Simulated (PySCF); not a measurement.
# SiHCl3O (SMILES O[Si](Cl)(Cl)Cl) at 5 levels

We compute a comparison of 5 runs (HF/3-21G, HF/def2-TZVP, B3LYP/6-31G*, CAM-B3LYP/def2-SVPD, TPSS/cc-pVTZ) of SiHCl3O. Input form: a Python script.

The results are computed with PySCF 2.14.0.

### Step 1. The molecule

SiHCl3O has 6 atoms, charge 0, and is taken as a singlet. As SMILES, `O[Si](Cl)(Cl)Cl`. The shape is that of a PBE0-D4/def2-TZVP optimisation.

Bond lengths: O1–Si2 1.617 Å, Si2–Cl3 2.031 Å, Si2–Cl4 2.031 Å, Si2–Cl5 2.017 Å, O1–H6 0.960 Å. Angles: O1–Si2–Cl3 111.3°, O1–Si2–Cl4 111.3°, O1–Si2–Cl5 106.6°, Cl3–Si2–Cl4 107.8°, Cl3–Si2–Cl5 109.9°, Cl4–Si2–Cl5 109.9°, Si2–O1–H6 118.4°.

### Step 2. Energy and forces at HF/3-21G (run 1)

Contents of input.xyz:

```xyz
6
Cl3HOSi
O     -0.778500     0.456100     0.986200
Si     0.185900     0.049000    -0.245600
Cl     1.819700    -0.969100     0.401800
Cl    -0.787000    -1.126700    -1.586000
Cl     0.754300     1.771600    -1.126800
H     -1.152300    -0.245000     1.524300
```

Contents of input.py:

```python
import pyscf.grad
from pyscf import gto, scf

system = gto.M(
    atom='input.xyz',
    basis='3-21g',
    spin=0,
    max_memory=1860,
    verbose=4,
)

myscf = scf.RHF(system)
myscf.conv_tol = 1e-10
myscf.kernel()
if not myscf.converged:
    myscf = myscf.newton().run(myscf.mo_coeff, myscf.mo_occ)

etot = myscf.e_tot
print(f'total energy: {etot:.8f} hartree')
grad = myscf.Gradients().kernel()
myscf.analyze()
```

Command:

```bash
$ OMP_NUM_THREADS=1 python input.py
```

Standard output:

```text
PySCF version 2.14.0

[... 78 lines left out ...]
Two-electron Energy =                 1111.411096715653230
[... 14 lines left out ...]
MO #11  energy= -8.00139041957281  occ= 2
[... 12 lines left out ...]
MO #24  energy= -1.14690968267286  occ= 2
[... 12 lines left out ...]
MO #37  energy= -0.489725608397659 occ= 2
[... 12 lines left out ...]
MO #50  energy= 0.748649834487574  occ= 0
[... 12 lines left out ...]
MO #63  energy= 3.13002473038472   occ= 0
[... 72 lines left out ...]
Dipole moment(X, Y, Z, Debye): -1.37127, -1.34372,  1.88853
```

Wall time 2.1 s (1 thread of Intel Xeon Platinum 8488C (Sapphire Rapids), shared host); peak memory 0.13 GiB.

### Step 3. Energy and forces at HF/def2-TZVP (run 2)

Contents of input.py:

```python
import pyscf.grad
from pyscf import gto, scf

mol = gto.M(
    atom='''
O     -1.471152     0.861904     1.863648
Si     0.351300     0.092597    -0.464117
Cl     3.438735    -1.831334     0.759292
Cl    -1.487214    -2.129154    -2.997106
Cl     1.425420     3.347839    -2.129343
H     -2.177531    -0.462983     2.880510
''',
    spin=0,
    basis='def2-tzvp',
    charge=0,
    max_memory=1860,
    verbose=4,
    unit='bohr',
)

hf = scf.RHF(mol)
hf.conv_tol = 1e-10
hf.kernel()
if not hf.converged:
    hf = hf.newton().run(hf.mo_coeff, hf.mo_occ)

energy = hf.e_tot
print('E = %.10f Eh' % energy)
grad = hf.Gradients().kernel()
dip = hf.dip_moment()
pop, q = hf.mulliken_pop()
```

Command:

```bash
$ OMP_NUM_THREADS=1 python input.py
```

Standard output:

```text
PySCF version 2.14.0

[... 62 lines left out ...]
converged SCF energy = -1743.183464109
[... 13 lines left out ...]
Dipole moment(X, Y, Z, Debye): -0.82372, -1.03460,  1.15024
[... 192 lines left out ...]
charge of    5H =      0.36063
```

It took 61 s on 1 thread of Intel Xeon Platinum 8488C (Sapphire Rapids), shared host; peak memory 1.2 GiB.

### Step 4. Energy and gradient at B3LYP/6-31G(d) (spherical functions) (run 3)

Contents of calc.py:

```python
from pyscf import gto, dft

molecule = gto.M(
    atom='''
O     -1.471152     0.861904     1.863648
Si     0.351300     0.092597    -0.464117
Cl     3.438735    -1.831334     0.759292
Cl    -1.487214    -2.129154    -2.997106
Cl     1.425420     3.347839    -2.129343
H     -2.177531    -0.462983     2.880510
''',
    verbose=4,
    max_memory=1860,
    basis='6-31g*',
    spin=0,
    unit='bohr',
    charge=0,
)

mf = dft.RKS(molecule, xc='b3lyp')
mf.grids.level = 5
mf.conv_tol = 1e-10
mf.kernel()
if not mf.converged:
    mf = mf.newton().run(mf.mo_coeff, mf.mo_occ)

e_tot = mf.e_tot
print(f'total energy: {e_tot:.8f} hartree')
grad = mf.nuc_grad_method().kernel()
dip = mf.dip_moment()
pop, q = mf.mulliken_pop()
```

Command:

```bash
$ OMP_NUM_THREADS=1 python calc.py
```

Standard output:

```text
PySCF version 2.14.0

[... 74 lines left out ...]
converged SCF energy = -1746.08452157316
total energy: -1746.08452157 hartree
[... 13 lines left out ...]
Dipole moment(X, Y, Z, Debye): -1.01460, -0.99138,  1.39694
[... 95 lines left out ...]
charge of    5H =      0.45279
```

Run time: 30 s. Hardware: 1 thread of Intel Xeon Platinum 8488C (Sapphire Rapids), shared host; peak memory 0.86 GiB.

Run 4 isn't shown in full; the table further down has it.

### Step 5. Energy and gradient at TPSS/cc-pVTZ (run 5)

Contents of calc.py:

```python
import pyscf.grad
from pyscf import gto, dft

mol = gto.M(
    atom=[
    ('O', (-0.778500, 0.456100, 0.986200)),
    ('Si', (0.185900, 0.049000, -0.245600)),
    ('Cl', (1.819700, -0.969100, 0.401800)),
    ('Cl', (-0.787000, -1.126700, -1.586000)),
    ('Cl', (0.754300, 1.771600, -1.126800)),
    ('H', (-1.152300, -0.245000, 1.524300)),
],
    verbose=4,
    max_memory=1860,
    charge=0,
    basis='cc-pvtz',
)

ks = dft.RKS(mol, xc='tpss')
ks.grids.level = 5
ks.conv_tol = 1e-10
ks.kernel()
if not ks.converged:
    ks = ks.newton().run(ks.mo_coeff, ks.mo_occ)

etot = ks.e_tot
print(f'total energy: {etot:.8f} hartree')
grad = ks.Gradients().kernel()
ks.analyze()
```

Command:

```bash
$ OMP_NUM_THREADS=1 python calc.py
```

Standard output:

```text
PySCF version 2.14.0

[... 122 lines left out ...]
MO #20  energy= -3.59900185175036  occ= 2
[... 31 lines left out ...]
MO #52  energy= 0.303669503377899  occ= 0
[... 31 lines left out ...]
MO #84  energy= 0.958537242515719  occ= 0
[... 31 lines left out ...]
MO #116 energy= 1.99383680372893   occ= 0
[... 31 lines left out ...]
MO #148 energy= 2.66654653407778   occ= 0
[... 31 lines left out ...]
MO #180 energy= 11.1474160342139   occ= 0
[... 189 lines left out ...]
Dipole moment(X, Y, Z, Debye): -0.85932, -0.80640,  1.18030
```

It took 2.3 min on 1 thread of Intel Xeon Platinum 8488C (Sapphire Rapids), shared host; peak memory 2.5 GiB.

### Step 6. Overview of the runs

```tsv
run	level	integration grid	energy (Eh)	dipole moment (D)	HOMO energy (eV)	LUMO energy (eV)	wall time
1	HF/3-21G	–	-1734.475973	2.69	-13.33	2.88	2.1 s
2	HF/def2-TZVP	–	-1743.183464	1.75	-12.66	3.29	61 s
3	B3LYP/6-31G* (spherical functions)	5	-1746.084522	1.99	-9.03	-0.31	30 s
4	CAM-B3LYP/def2-SVPD	5	-1745.587532	1.65	-10.79	0.21	74 s
5	TPSS/cc-pVTZ	5	-1746.317543	1.67	-8.01	-0.79	2.3 min
```

### Step 7. Outcome

| quantity | value |
| --- | --- |
| run 5: total energy | -1746.31754 Eh |
| run 5: dipole moment | 1.67 D |
| run 5: HOMO energy | -8.01 eV |
| run 5: LUMO energy | -0.79 eV |
| run 5: HOMO–LUMO gap | 7.22 eV |
| run 5: largest force on an atom | 0.666 eV/Å |

In words: The dipole moment (its size) runs from 1.65 D (CAM-B3LYP/def2-SVPD) to 2.69 D (HF/3-21G). The two ends differ in method and basis. The HOMO–LUMO gap runs from 7.22 eV (TPSS/cc-pVTZ) to 16.21 eV (HF/3-21G). Totals of different functionals can't be ranked against each other. All runs together took 5.1 min, the longest 2.3 min.
